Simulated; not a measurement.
A first try at a geometry optimisation of CH6BClSi, SMILES CB([SiH3])Cl, using the program, Python API.

Script `ch6bclsi_opt.py`:
```python
'''Minimum-energy structure of CH6BClSi.'''

import itertools

import dft as az
from ase import Atoms
from ase.data import atomic_numbers, covalent_radii
import numpy as np

atoms = Atoms(['C', 'B', 'Si', 'Cl', 'H', 'H', 'H', 'H', 'H', 'H'], positions=[
    (-0.3754, 1.2457, -0.6981),
    (-0.4629, -0.2728, -0.422),
    (0.66, -1.028, 0.9295),
    (-1.5169, -1.3579, -1.38),
    (0.5998, 1.5784, -1.0442),
    (-0.6985, 1.8599, 0.2103),
    (-1.1165, 1.5455, -1.5119),
    (0.513, -2.4646, 1.0114),
    (0.3818, -0.3995, 2.2842),
    (2.0989, -0.758, 0.6236),
])
system = az.Crystal.molecule_from_ase(atoms)

model = (
    system.calculation()
    .basis(gaussian='def2-SVP')
    .functional('PBE0', dispersion='d4')
    .spin('collinear', total=2)
)
symbols = [site.symbol for site in system.cartesian_sites]
start = np.array([site.position_ang for site in system.cartesian_sites], dtype=float)
def progress(event):
    if event['event'] == 'relax_step':
        row = event['data']
        print(f'step {row["step"]:3d}  E = {row["lagrangian_ev"]:.6f} eV  largest force component {row["allowed_force_max_ev_ang"]:.4f} eV/A')


r = model.relax(force_tolerance=0.02, max_steps=30).session().plan().execute(on_event=progress).report
end = np.array(r['positions_ang'])

print(f'E = {r["free_energy_ev"]:.6f} eV = {r["free_energy_ev"] / 27.211386246:.7f} Ha')
print('converged:', r['converged'], ' doubts:', r['published_state_doubts'] or 'none')

# pairs closer than 1.2 times the sum of covalent radii, before or after
radius = [covalent_radii[atomic_numbers[s]] for s in symbols]
span = lambda where, i, j: np.linalg.norm(where[i] - where[j])
bonded = [(i, j) for i, j in itertools.combinations(range(len(symbols)), 2) if min(span(start, i, j), span(end, i, j)) < 1.2 * (radius[i] + radius[j])]
print('pair        before    after (A)')
for i, j in bonded:
    print(f'{symbols[i]}{i}-{symbols[j]}{j}'.ljust(10), f'{span(start, i, j):8.4f} {span(end, i, j):8.4f}')
```

Output of `python ch6bclsi_opt.py`:
```text
step   1  E = -22191.014039 eV  largest force component 2.3916 eV/A
step   2  E = -22191.366125 eV  largest force component 1.3018 eV/A
step   3  E = -22191.462148 eV  largest force component 0.4526 eV/A
step   4  E = -22191.569794 eV  largest force component 0.5202 eV/A
step   5  E = -22191.663249 eV  largest force component 0.5338 eV/A
step   6  E = -22191.634999 eV  largest force component 1.2036 eV/A
step   7  E = -22191.697725 eV  largest force component 0.2028 eV/A
step   8  E = -22191.711806 eV  largest force component 0.1280 eV/A
step   9  E = -22191.722952 eV  largest force component 0.1554 eV/A
step  10  E = -22191.726517 eV  largest force component 0.0953 eV/A
step  11  E = -22191.728438 eV  largest force component 0.0582 eV/A
step  12  E = -22191.729290 eV  largest force component 0.0370 eV/A
step  13  E = -22191.729486 eV  largest force component 0.0061 eV/A
E = -22191.729513 eV = -815.5310175 Ha
converged: True  doubts: none
pair        before    after (A)
C0-B1        1.5459   1.5978
C0-H4        1.0870   1.1042
C0-H5        1.1432   1.0991
C0-H6        1.1408   1.1068
B1-Si2       1.9125   2.1579
B1-Cl3       1.7906   1.7872
Si2-H7       1.4464   1.4907
Si2-H8       1.5191   1.4923
Si2-H9       1.4956   1.4945
```

The script ran to its end, but the result can't be trusted. Why?

The fault: the spin state is higher than the ground state's. The cap on steps that the faulty run carried goes too. Mended:

```diff
--- before
+++ after
@@ -27,3 +27,2 @@
     .functional('PBE0', dispersion='d4')
-    .spin('collinear', total=2)
 )
@@ -37,3 +36,3 @@
 
-r = model.relax(force_tolerance=0.02, max_steps=30).session().plan().execute(on_event=progress).report
+r = model.relax(force_tolerance=0.02).session().plan().execute(on_event=progress).report
 end = np.array(r['positions_ang'])
```

With that change:

```console
$ python ch6bclsi_opt.py
step   1  E = -22194.633501 eV  largest force component 2.5098 eV/A
step   2  E = -22194.875516 eV  largest force component 0.8561 eV/A
step   3  E = -22194.883334 eV  largest force component 0.5057 eV/A
step   4  E = -22194.907694 eV  largest force component 0.2898 eV/A
step   5  E = -22194.911083 eV  largest force component 0.1156 eV/A
step   6  E = -22194.913211 eV  largest force component 0.0217 eV/A
step   7  E = -22194.913396 eV  largest force component 0.0295 eV/A
step   8  E = -22194.913513 eV  largest force component 0.0501 eV/A
step   9  E = -22194.913640 eV  largest force component 0.0325 eV/A
step  10  E = -22194.913895 eV  largest force component 0.0228 eV/A
step  11  E = -22194.913956 eV  largest force component 0.0846 eV/A
step  12  E = -22194.914297 eV  largest force component 0.0330 eV/A
step  13  E = -22194.914483 eV  largest force component 0.0355 eV/A
step  14  E = -22194.914836 eV  largest force component 0.0148 eV/A
step  15  E = -22194.904164 eV  largest force component 0.3988 eV/A
step  16  E = -22194.915411 eV  largest force component 0.0344 eV/A
step  17  E = -22194.914906 eV  largest force component 0.1266 eV/A
step  18  E = -22194.915966 eV  largest force component 0.0300 eV/A
step  19  E = -22194.916556 eV  largest force component 0.0387 eV/A
step  20  E = -22194.917078 eV  largest force component 0.0680 eV/A
step  21  E = -22194.917476 eV  largest force component 0.0955 eV/A
step  22  E = -22194.918292 eV  largest force component 0.0737 eV/A
step  23  E = -22194.919796 eV  largest force component 0.0487 eV/A
step  24  E = -22194.921047 eV  largest force component 0.0767 eV/A
step  25  E = -22194.921901 eV  largest force component 0.0694 eV/A
step  26  E = -22194.923212 eV  largest force component 0.0600 eV/A
step  27  E = -22194.923822 eV  largest force component 0.0576 eV/A
step  28  E = -22194.924395 eV  largest force component 0.0444 eV/A
step  29  E = -22194.924820 eV  largest force component 0.0768 eV/A
step  30  E = -22194.925180 eV  largest force component 0.0502 eV/A
step  31  E = -22194.925329 eV  largest force component 0.0451 eV/A
step  32  E = -22194.925432 eV  largest force component 0.0350 eV/A
step  33  E = -22194.925527 eV  largest force component 0.0158 eV/A
E = -22194.925553 eV = -815.6484698 Ha
converged: True  doubts: none
pair        before    after (A)
C0-B1        1.5459   1.5573
C0-H4        1.0870   1.1024
C0-H5        1.1432   1.1077
C0-H6        1.1408   1.0993
B1-Si2       1.9125   2.0313
B1-Cl3       1.7906   1.7654
Si2-H7       1.4464   1.4978
Si2-H8       1.5191   1.4985
Si2-H9       1.4956   1.4992
```

Notes:
- Total energies depend on the basis set; only differences at equal settings carry meaning.
- The end point is the stationary point reached from this start; no frequency run checks that it is a minimum, and the basis set is modest.
- Hardware and time: 2.1 min on 1 thread of Arm Neoverse V2 (shared host), peak memory 0.27 GiB.

(Lines on the test bed's own set-up are left out of the output.)
